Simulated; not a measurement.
# AgAt (AgI-type): from the first guess to the electronic structure, part 2 of 2

Aim: bring AgAt (AgI-type) to zero pressure, then compute its bands, density of states and charges. This structure was made by substitution into a known type, so it needn't be the compound's stable form.

DFT PBEsol, scalar-relativistic, plane waves, PAW. Earlier steps stand in the parts before.

## Step 8: Volume 36.740 Å³/atom, shape and atoms relaxed

File input.yaml:

```yaml
crystal:
  lattice:
    - [4.7032669638, 0.0, 0.0]
    - [-2.3516334819, 4.0731486714, 0.0]
    - [0.0, 0.0, 7.6713428508]
  atoms:
    - { symbol: Ag, position: [0.3333333333, 0.6666666667, -0.0002687821] }
    - { symbol: Ag, position: [0.6666666667, 0.3333333333, 0.4997312179] }
    - { symbol: At, position: [0.3333333333, 0.6666666667, 0.3752687821] }
    - { symbol: At, position: [0.6666666667, 0.3333333333, 0.8752687821] }
basis:
  ecutwfc: 600
  ecutrho_ratio: 5
kpoints:
  mp_grid: { grid: [8, 8, 4] }
hamiltonian:
  xc: pbesol
scf:
  occupations: { method: gaussian, width: 0.05 }
output:
  forces: true
  stress: true
  eigenvalues: true
relax:
  f_tol: 0.01
  max_steps: 40
  cell: { stress_tol: 0.1, fix: [volume] }
```

Output, shortened:

```text
Warning: basis.ecutwfc = 600 eV is below the records' recommended 620 eV, and the density's cutoff is lower with it unless basis.ecutrho_ratio is high enough to keep the records' density cutoff: compare with a run at a higher cutoff
Warning: RAYON_NUM_THREADS=4 ignored (pool sized by the plan → 4); use --threads N
[...]
Pseudopotentials: kind: paw
Pseudopotential: Ag, paw, valence charge 19, recommended cutoff 420 eV (normal), Ag.paw
Pseudopotential: At, paw, valence charge 25, recommended cutoff 620 eV (normal), At.paw
Functional definition: PBEsol
[...]
Crystal: 4 atoms, lattice volume = 146.961 Å³
Basis set: ecut = 600 eV, 4915 PW (Γ), exchange–correlation on 90×90×144 points (8 copies of the dense FFT grid, shifted against one another)
Bands: 53, of which v1, the nominal top of the filled ones, is band 44 counted from 1 (43 counted from 0)
Symmetry: 12 space group operations
Space group: P63mc (ITA 186), of the structure as read, at distance tolerance 5.3e-5 Å
k-points: 30 of 256 (time reversal used)
[...]
  atom   2  Ag    -0.00000000    -0.00000000    -0.00476111
  atom   3  At     0.00000000     0.00000000     0.00476105
  atom   4  At     0.00000000    -0.00000000     0.00476105
[...]
--- Stress (GPa, compression-positive) ---
       -0.153774       0.000000      -0.000000
        0.000000      -0.153774       0.000000
       -0.000000       0.000000      -0.125736
  P = ⅓ Tr σ = -0.1444 GPa (-1.444 kbar)
--- Band table (eV; the first three rows and the last of 30) ---
[...]
--- Relaxed structure (1 steps of the walk, 1 accepted, 1 SCFs on fresh bases) ---
  F+E_penalty+E_count = -50229.19891343 eV   max|allowed force component| = 4.761e-3 eV/Å   (the final SCF, on the basis selected at the relaxed cell)
  cell:  # Å, volume = 146.9607 Å³
    - [4.7032669637821565, 0.0, 0.0]
    - [-2.3516334818910782, 4.073148671415453, 0.0]
    - [0.0, 0.0, 7.6713428508]
  atoms:
    - { symbol: Ag, position: [0.33333333333333326, 0.6666666666666665, -0.0002687821] }
    - { symbol: Ag, position: [0.6666666666666666, 0.33333333333333326, 0.4997312179] }
    - { symbol: At, position: [0.33333333333333326, 0.6666666666666665, 0.3752687821] }
    - { symbol: At, position: [0.6666666666666666, 0.33333333333333326, 0.8752687821] }
```

Run time: 35 s. Hardware: 4 threads of an Arm CPU, shared host; peak memory 0.85 GiB.

The steps of the relaxation:

```csv
step,energy from step 1 (meV/atom),largest force component (eV/Å),pressure (GPa),volume (Å³/atom)
1,0.0,0.005,-0.14,36.740
2,0.0,0.005,-0.14,36.740
```

Step 1 is the start. Step 2 repeats the geometry before it on a plane-wave basis chosen anew for the final cell, which leaves the energy as it was.

This gives: volume 36.740 Å³/atom, pressure -0.14 GPa, gap on the mesh 0.32 eV.

## Step 9: Next volume: 36.570 Å³/atom, shape and atoms relaxed

input.yaml: that of step 8 with these lines changed.

```diff
@@ -2,5 +2,5 @@
   lattice:
-    - [4.7032669638, 0.0, 0.0]
-    - [-2.3516334819, 4.0731486714, 0.0]
-    - [0.0, 0.0, 7.6713428508]
+    - [4.6959890318, 0.0, 0.0]
+    - [-2.3479945159, 4.0668457975, 0.0]
+    - [0.0, 0.0, 7.6594720573]
   atoms:
```

Output, shortened:

```text
Warning: basis.ecutwfc = 600 eV is below the records' recommended 620 eV, and the density's cutoff is lower with it unless basis.ecutrho_ratio is high enough to keep the records' density cutoff: compare with a run at a higher cutoff
Warning: RAYON_NUM_THREADS=4 ignored (pool sized by the plan → 4); use --threads N
[...]
Pseudopotentials: kind: paw
Pseudopotential: Ag, paw, valence charge 19, recommended cutoff 420 eV (normal), Ag.paw
Pseudopotential: At, paw, valence charge 25, recommended cutoff 620 eV (normal), At.paw
Functional definition: PBEsol
[...]
Crystal: 4 atoms, lattice volume = 146.280 Å³
Basis set: ecut = 600 eV, 4903 PW (Γ), exchange–correlation on 90×90×144 points (8 copies of the dense FFT grid, shifted against one another)
Bands: 53, of which v1, the nominal top of the filled ones, is band 44 counted from 1 (43 counted from 0)
Symmetry: 12 space group operations
Space group: P63mc (ITA 186), of the structure as read, at distance tolerance 5.3e-5 Å
k-points: 30 of 256 (time reversal used)
[...]
  atom   2  Ag     0.00000000     0.00000000    -0.00464591
  atom   3  At     0.00000000    -0.00000000     0.00464592
  atom   4  At     0.00000000     0.00000000     0.00464592
[...]
--- Stress (GPa, compression-positive) ---
       -0.009239       0.000000       0.000000
        0.000000      -0.009239       0.000000
        0.000000       0.000000       0.019900
  P = ⅓ Tr σ = 0.0005 GPa (0.005 kbar)
--- Band table (eV; the first three rows and the last of 30) ---
[...]
--- Relaxed structure (1 steps of the walk, 1 accepted, 1 SCFs on fresh bases) ---
  F+E_penalty+E_count = -50229.19921696 eV   max|allowed force component| = 4.646e-3 eV/Å   (the final SCF, on the basis selected at the relaxed cell)
  cell:  # Å, volume = 146.2795 Å³
    - [4.695989031839323, 0.0, 0.0]
    - [-2.3479945159196616, 4.066845797465945, 0.0]
    - [0.0, 0.0, 7.6594720573]
  atoms:
    - { symbol: Ag, position: [0.33333333333333337, 0.6666666666666667, -0.0002687821] }
    - { symbol: Ag, position: [0.6666666666666667, 0.33333333333333337, 0.4997312179000001] }
    - { symbol: At, position: [0.33333333333333337, 0.6666666666666667, 0.37526878210000003] }
    - { symbol: At, position: [0.6666666666666667, 0.33333333333333337, 0.8752687821000001] }
```

Wall time 36 s (4 threads of an Arm CPU, shared host); peak memory 0.84 GiB.

The steps of the relaxation:

```csv
step,energy from step 1 (meV/atom),largest force component (eV/Å),pressure (GPa),volume (Å³/atom)
1,0.0,0.005,0.00,36.570
2,0.0,0.005,0.00,36.570
```

Step 1 is the start. Step 2 repeats the geometry before it on a plane-wave basis chosen anew for the final cell, which leaves the energy as it was.

In short: volume 36.570 Å³/atom, pressure 0.00 GPa, gap on the mesh 0.31 eV.

## Step 10: Pressure against volume so far

```csv
step,level,mesh,relaxed,volume (Å³/atom),pressure (GPa)
2,PBEsol,4×4×4,nothing,41.656,-2.82
3,PBEsol,4×4×4,"shape, atoms",41.656,-2.82
4,PBEsol,4×4×4,"shape, atoms",40.873,-2.52
5,PBEsol,4×4×4,"shape, atoms",38.829,-1.51
6,PBEsol,4×4×4,"shape, atoms",36.888,-0.14
7,PBEsol,8×8×4,"shape, atoms",36.888,-0.27
8,PBEsol,8×8×4,"shape, atoms",36.740,-0.14
9,PBEsol,8×8×4,"shape, atoms",36.570,0.00
```

The cell before and after:

| cell as typed | before | after | change |
| --- | --- | --- | --- |
| a (Å) | 4.896 | 4.696 | -4.1 % |
| b (Å) | 4.896 | 4.696 | -4.1 % |
| c (Å) | 8.028 | 7.659 | -4.6 % |
| volume (Å³/atom) | 41.656 | 36.570 | -12.2 % |
| shortest distance (Å) | 2.999 | 2.874 | -4.2 % |
| space group | P6_3mc | P6_3mc | same |

## Step 11: A single point with the electronic structure

input.yaml: that of step 9 with these lines changed.

```diff
@@ -15,2 +15,8 @@
   mp_grid: { grid: [8, 8, 4] }
+  band_path:
+    path:
+      - [[0.0, 0.0, 0.0], [0.5, 0.0, 0.0], [0.33333333, 0.33333333, 0.0], [0.0, 0.0, 0.0], [0.0, 0.0, 0.5], [0.5, 0.0, 0.5], [0.33333333, 0.33333333, 0.5], [0.0, 0.0, 0.5]]
+      - [[0.5, 0.0, 0.5], [0.5, 0.0, 0.0]]
+      - [[0.33333333, 0.33333333, 0.5], [0.33333333, 0.33333333, 0.0]]
+    npoints: 14
 hamiltonian:
@@ -19,2 +25,3 @@
   occupations: { method: gaussian, width: 0.05 }
+  n_extra_bands: 20
 output:
@@ -23,5 +30,4 @@
   eigenvalues: true
-relax:
-  f_tol: 0.01
-  max_steps: 40
-  cell: { stress_tol: 0.1, fix: [volume] }
+  populations: true
+  dos: { projected: true, de: 0.02, nscf_kmesh: { grid: [12, 12, 6] } }
+  bader: false
```

Output:

```text
Warning: basis.ecutwfc = 600 eV is below the records' recommended 620 eV, and the density's cutoff is lower with it unless basis.ecutrho_ratio is high enough to keep the records' density cutoff: compare with a run at a higher cutoff
Warning: RAYON_NUM_THREADS=4 ignored (pool sized by the plan → 4); use --threads N
scf.n_extra_bands = 20 over 44 filled bands (N_el = 88.0): the run solves 64 bands
Engine: dft, aarch64-unknown-linux-gnu
Pseudopotentials: kind: paw
Pseudopotential: Ag, paw, valence charge 19, recommended cutoff 420 eV (normal), Ag.paw
Pseudopotential: At, paw, valence charge 25, recommended cutoff 620 eV (normal), At.paw
Functional definition: PBEsol
  exchange = pbesol_x
  correlation = pbesol_c
Crystal: 4 atoms, lattice volume = 146.280 Å³
Basis set: ecut = 600 eV, 4903 PW (Γ), exchange–correlation on 90×90×144 points (8 copies of the dense FFT grid, shifted against one another)
Bands: 64, of which v1, the nominal top of the filled ones, is band 44 counted from 1 (43 counted from 0)
Symmetry: 12 space group operations
Space group: P63mc (ITA 186), of the structure as read, at distance tolerance 5.3e-5 Å
k-points: 30 of 256 (time reversal used)
Non-local potential: Ag, projectors of the file, l = 0: 3, l = 1: 2, l = 2: 2, l = 3: 1
Non-local potential: At, projectors of the file, l = 0: 3, l = 1: 3, l = 2: 3, l = 3: 2
PAW form: soft (Blöchl's): semilocal exchange-correlation on the pseudo side does not see the compensation charge
PAW frozen core: Ag, regenerated for the run's functional, and the local potential with it (the file was generated under x = pbe(κ = 0.804, μ = 0.2195149727645171), c = pbe(β = 0.06672455060314922))
PAW frozen core: At, regenerated for the run's functional, and the local potential with it (the file was generated under x = pbe(κ = 0.804, μ = 0.2195149727645171), c = pbe(β = 0.06672455060314922))
PAW one-centre angular grid: Ag, 590 points (default); XC on 64 Gauss nodes
PAW one-centre angular grid: At, 590 points (default); XC on 64 Gauss nodes
Initial density: superposition of atomic densities (chi_scale 0.1, normalization cell, long waves kept (reshape's long-wave potential 0.00 eV rms))
Initial wavefunctions: pseudopotential atomic-orbital guess
Functional: x = pbesol(κ = 0.804, μ = 0.12345679012345678), c = pbesol(β = 0.046)
SCF iter   1: F=—  HF=-50229.400109 eV  |F-HF|=—  |Δ(HF+E_count)|=         —  Δρ=1.73e-2  dr2=6.09e-1  ethr=3.10e-3  ⟨swp⟩=5.7  Hψ=7550  notcnv=0  defer=238
preconditioner: auto → Resta (q_TF=auto, 2.507 Å⁻¹)  ε∞=2.9  [insulator: Δε(μ)=0.189 eV  Ē_g=13.276 eV  σ=0.050 eV  W_gap=0.99  n_scr=36 (ndim 8)  ℏωp=18.4 eV  f_vac=0.238  D(μ)=0.01/eV (n_scr^D=0)  ε∞_Penn≈2.9]
SCF iter   2: F=—  HF=-50229.217920 eV  |F-HF|=—  |Δ(HF+E_count)|=   1.82e-1  Δρ=7.35e-3  dr2=8.72e-2  ethr=6.92e-4  ⟨swp⟩=4.0  Hψ=3465  notcnv=0  defer=398
SCF iter   3: F=—  HF=-50229.199693 eV  |F-HF|=—  |Δ(HF+E_count)|=   1.82e-2  Δρ=2.85e-3  dr2=9.80e-3  ethr=9.91e-5  ⟨swp⟩=2.7  Hψ=2594  notcnv=0  defer=398
SCF iter   4: F=—  HF=-50229.198532 eV  |F-HF|=—  |Δ(HF+E_count)|=   1.16e-3  Δρ=9.11e-4  dr2=1.30e-3  ethr=1.11e-5  ⟨swp⟩=2.0  Hψ=2000  notcnv=0  defer=398
SCF iter   5: F=—  HF=-50229.198797 eV  |F-HF|=—  |Δ(HF+E_count)|=   2.65e-4  Δρ=1.97e-4  dr2=1.20e-4  ethr=1.47e-6  ⟨swp⟩=2.0  Hψ=2060  notcnv=0  defer=398
SCF iter   6: F=—  HF=-50229.198944 eV  |F-HF|=—  |Δ(HF+E_count)|=   1.47e-4  Δρ=5.03e-5  dr2=4.13e-6  ethr=1.36e-7  ⟨swp⟩=2.0  Hψ=2062  notcnv=0  defer=398
SCF iter   7: F=—  HF=-50229.199216 eV  |F-HF|=—  |Δ(HF+E_count)|=   2.73e-4  Δρ=7.98e-6  dr2=1.19e-7  ethr=4.69e-9  ⟨swp⟩=2.0  Hψ=2402  notcnv=0  defer=398
SCF iter   8: F=-50229.199217 eV  HF=-50229.199217 eV  |F-HF|=2.66e-8  |Δ(HF+E_count)|=   4.23e-7  Δρ=3.22e-6  dr2=1.67e-8  ethr=1.14e-10  ⟨swp⟩=14.5  Hψ=12285  notcnv=0
SCF 1 converged in 8 iterations: F = -50229.199217 eV  dr2 = 1.67e-8
NSCF: frozen V_eff on 129 k-points
NSCF: frozen V_eff on 76 k-points
SCF converged after 8 iterations
Free energy (F): -50229.199217 eV
Harris-Foulkes:  -50229.199217 eV  (|F-HF|=2.66e-8)
Internal energy: -50229.199217 eV  (E = F + TS)
E sigma→0 (E₀):  -50229.199217 eV
Entropy (-TS):   -0.000000 eV (-0.000 meV/atom)
Fermi energy:    8.019571 eV
--- Per-component energies (eV) ---
  E_band       = -3231.865958
  E_kinetic    = 2804.611613
  E_local      = -23759.398272  (includes V_loc(G=0)·N_el)
  E_nonlocal   = 4194.539986
  E_hartree    = 8633.439008
  E_xc         = -879.332161
  E_vxc        = -1070.067165  (∫ρ·V_xc dr)
  E_paw        = -29782.740996  (= ΣΔE_a)
  E_vpaw       = -2668.435037  (= ΣTr[D̂ρ^β])
  E_aug_tail   = -0.000119  (compensation charges beyond the density's cutoff)
  E_ewald      = -11441.784349
  E_core_change = 1.466074  (= ΣΔE_core)
  E_smearing   = -0.000000  (= −TS)
  E_closure    = -0.000000  (closes the sum)
  Σ components = -50229.199217   (vs F -50229.199217, Δ=0.00e0)
--- Forces (eV/Å), atoms counted from 1 ---
  atom   1  Ag    -0.00000000    -0.00000000    -0.00464654
  atom   2  Ag     0.00000000     0.00000000    -0.00464654
  atom   3  At     0.00000000    -0.00000000     0.00465623
  atom   4  At     0.00000000     0.00000000     0.00465623
  max |Σ_I F_I| component: 1.94e-5 eV/Å
--- Stress (GPa, compression-positive) ---
       -0.009293       0.000000       0.000000
        0.000000      -0.009293       0.000000
        0.000000       0.000000       0.019869
  P = ⅓ Tr σ = 0.0004 GPa (0.004 kbar)
--- Band table (eV; the first three rows and the last of 30) ---
  k-point 0: bands = ["-173.3331", "-173.3331", "-103.6316", "-103.6316", "-103.6315", "-103.6315", "-103.6315", "-103.6315", "-82.8830", "-82.8830", "-46.4198", "-46.4198", "-46.4198", "-46.4198", "-46.4197", "-46.4195", "-26.6762", "-26.6759", "-26.6758", "-26.6758", "-26.6757", "-26.6757", "-26.6683", "-26.6683", "-26.6677", "-26.6677", "-7.0563", "-6.8619", "3.5752", "3.5752", "3.5800", "3.6756", "3.7067", "3.7067", "4.5043", "4.5043", "4.5792", "4.5792", "4.6403", "7.1144", "7.1144", "7.7948", "7.8606", "7.8606", "8.1733", "9.7759", "13.2710", "13.2710", "13.4774", "14.2290", "14.2290", "15.0511", "15.6031", "16.2292", "16.2292", "16.4319", "16.8320", "17.3267", "17.3267", "19.5602", "20.7021", "20.7021", "20.8478", "21.5544"]
  k-point 1: bands = ["-173.3331", "-173.3331", "-103.6316", "-103.6316", "-103.6315", "-103.6315", "-103.6315", "-103.6315", "-82.8830", "-82.8830", "-46.4198", "-46.4198", "-46.4198", "-46.4198", "-46.4197", "-46.4196", "-26.6762", "-26.6759", "-26.6757", "-26.6757", "-26.6757", "-26.6757", "-26.6682", "-26.6682", "-26.6678", "-26.6678", "-7.0285", "-6.8910", "3.5429", "3.5660", "3.5896", "3.5896", "3.6819", "3.6819", "4.5188", "4.5188", "4.5725", "4.5725", "5.0300", "6.8493", "7.2174", "7.2174", "7.7439", "7.7439", "9.1307", "9.8243", "13.0687", "13.3485", "13.3485", "13.9977", "13.9977", "14.2709", "15.6960", "16.6123", "16.6123", "16.8068", "17.6223", "17.7893", "17.7893", "19.2372", "19.3285", "19.3285", "20.8206", "20.8206"]
  k-point 2: bands = ["-173.3331", "-173.3331", "-103.6316", "-103.6316", "-103.6315", "-103.6315", "-103.6315", "-103.6315", "-82.8830", "-82.8830", "-46.4198", "-46.4198", "-46.4198", "-46.4198", "-46.4196", "-46.4196", "-26.6761", "-26.6761", "-26.6758", "-26.6758", "-26.6758", "-26.6758", "-26.6680", "-26.6680", "-26.6680", "-26.6680", "-6.9605", "-6.9605", "3.4993", "3.4993", "3.6307", "3.6307", "3.6307", "3.6307", "4.5494", "4.5494", "4.5494", "4.5494", "5.8537", "5.8537", "7.4739", "7.4739", "7.4739", "7.4739", "9.7894", "9.7894", "13.1817", "13.1817", "13.6065", "13.6065", "13.6065", "13.6065", "16.1609", "16.1609", "17.6024", "17.6024", "17.6024", "17.6024", "19.2653", "19.2653", "19.2653", "19.2653", "19.6768", "19.6768"]
  k-point 29: bands = ["-173.3331", "-173.3331", "-103.6316", "-103.6316", "-103.6315", "-103.6315", "-103.6315", "-103.6315", "-82.8830", "-82.8830", "-46.4199", "-46.4199", "-46.4199", "-46.4199", "-46.4196", "-46.4196", "-26.6762", "-26.6762", "-26.6757", "-26.6757", "-26.6753", "-26.6753", "-26.6679", "-26.6679", "-26.6678", "-26.6678", "-6.8180", "-6.8180", "3.5367", "3.5367", "3.7586", "3.7586", "3.9582", "3.9582", "4.5074", "4.5074", "4.6899", "4.6899", "4.8190", "4.8190", "5.8653", "5.8653", "6.6892", "6.6892", "11.1676", "11.1676", "13.1173", "13.1173", "13.5987", "13.5987", "15.3195", "15.3195", "16.3009", "16.3009", "18.1911", "18.1911", "19.7470", "19.7470", "20.5679", "20.5679", "21.3489", "21.3489", "21.8846", "21.8846"]
--- Löwdin populations: 4 sites ---
  site symbol       q [e]
     0     Ag     18.5862
     1     Ag     18.5862
     2     At     25.2750
     3     At     25.2750
  spilling = 0.003155 (of n_electrons = 88.000000)
```

It took 2 min on 4 threads of an Arm CPU, shared host; peak memory 1.5 GiB.

Result: volume 36.570 Å³/atom, pressure 0.00 GPa, mesh gap 0.31 eV.

Band energies at the corners of the path (eV from the valence-band top), the three nearest on each side:

```
point             filled           empty
    Γ    -0.07 0.00 0.00  0.31 1.92 5.41
    M  -1.86 -1.14 -0.75  2.74 3.13 4.50
    K  -1.65 -1.65 -1.43  4.03 4.29 4.29
    A  -0.39 -0.39 -0.39  1.93 1.93 5.32
    L  -1.31 -1.31 -1.31  2.65 2.65 4.50
    H  -2.08 -1.16 -1.16  3.36 3.36 5.40
```

Highest filled and lowest empty level along the path:

| distance (1/Å) | highest filled (eV) | lowest empty (eV) |
| --- | --- | --- |
| 0.00 | 0.00 | 0.31 |
| 0.28 | -0.21 | 1.62 |
| 0.55 | -0.61 | 2.57 |
| 0.80 | -0.76 | 2.76 |
| 0.96 | -1.02 | 3.25 |
| 1.12 | -1.34 | 3.95 |
| 1.35 | -1.32 | 3.89 |
| 1.66 | -0.59 | 2.50 |
| 1.98 | -0.05 | 0.87 |
| 2.20 | -0.02 | 0.66 |
| 2.34 | -0.15 | 1.41 |
| 2.49 | -0.34 | 1.88 |
| 2.74 | -0.57 | 2.54 |
| 3.02 | -1.06 | 2.86 |
| 3.29 | -1.31 | 2.65 |
| 3.45 | -1.21 | 2.92 |
| 3.61 | -1.17 | 3.29 |
| 3.80 | -1.17 | 3.35 |
| 4.12 | -1.20 | 3.28 |
| 4.44 | -0.54 | 2.44 |
| 4.66 | -1.23 | 2.57 |
| 4.81 | -0.97 | 2.44 |
| 4.95 | -0.78 | 2.66 |
| 5.07 | -1.17 | 3.38 |
| 5.22 | -1.36 | 3.72 |
| 5.36 | -1.47 | 4.10 |

States per cell in windows of 1 eV (zero at the valence-band top), total and by projection:

| from | to | total | Ag 4d | At 6p | Ag 5s |
| --- | --- | --- | --- | --- | --- |
| -7 | -6 | 0.00 | 0.00 | 0.00 | 0.00 |
| -6 | -5 | 0.00 | 0.00 | 0.00 | 0.00 |
| -5 | -4 | 9.38 | 5.28 | 3.54 | 0.51 |
| -4 | -3 | 11.84 | 10.48 | 1.08 | 0.21 |
| -3 | -2 | 3.25 | 1.85 | 1.06 | 0.23 |
| -2 | -1 | 5.00 | 1.53 | 3.21 | 0.11 |
| -1 | 0 | 2.54 | 0.69 | 1.77 | 0.02 |
| 0 | 1 | 0.01 | 0.00 | 0.00 | 0.01 |
| 1 | 2 | 0.19 | 0.01 | 0.05 | 0.11 |
| 2 | 3 | 1.67 | 0.01 | 0.33 | 0.90 |
| 3 | 4 | 2.00 | 0.01 | 0.39 | 0.92 |

The projection uses the shells of the potentials' files: it has no valence p orbitals on Ag, so such weight is missing from the shares.

## Step 12: Results

This closing draws on all 2 parts. Changes of volume or cell count from the first structure of part 1.

| quantity | value |
| --- | --- |
| space group | P6_3mc (No. 186) |
| conventional cell | a = 4.696 Å, b = 4.696 Å, c = 7.659 Å, α = 90.00°, β = 90.00°, γ = 120.00° |
| volume | 36.570 Å³/atom |
| pressure | 0.00 GPa |
| gap | 0.31 eV on the path, direct |

What this shows: From the first run shown, the volume went from 41.66 to 36.57 Å³/atom (-12.2 %) in 8 runs, where the pressure is zero within 0.01 GPa. It has a direct gap of 0.31 eV on the path (valence top at Γ, conduction bottom at Γ); the top 0.5 eV of the valence band is led by At 6p (73 % of the projected weight, then Ag 4d with 27 %), the lowest 2 eV of the conduction band by Ag 5s (64 % of the projected weight, then At 6p with 26 %). It is the Kohn-Sham gap of a semilocal functional; such gaps usually fall short of measured ones. Spin–orbit coupling is left out, though the cell holds At; in elements this heavy it can shift levels and gaps by tenths of an eV.
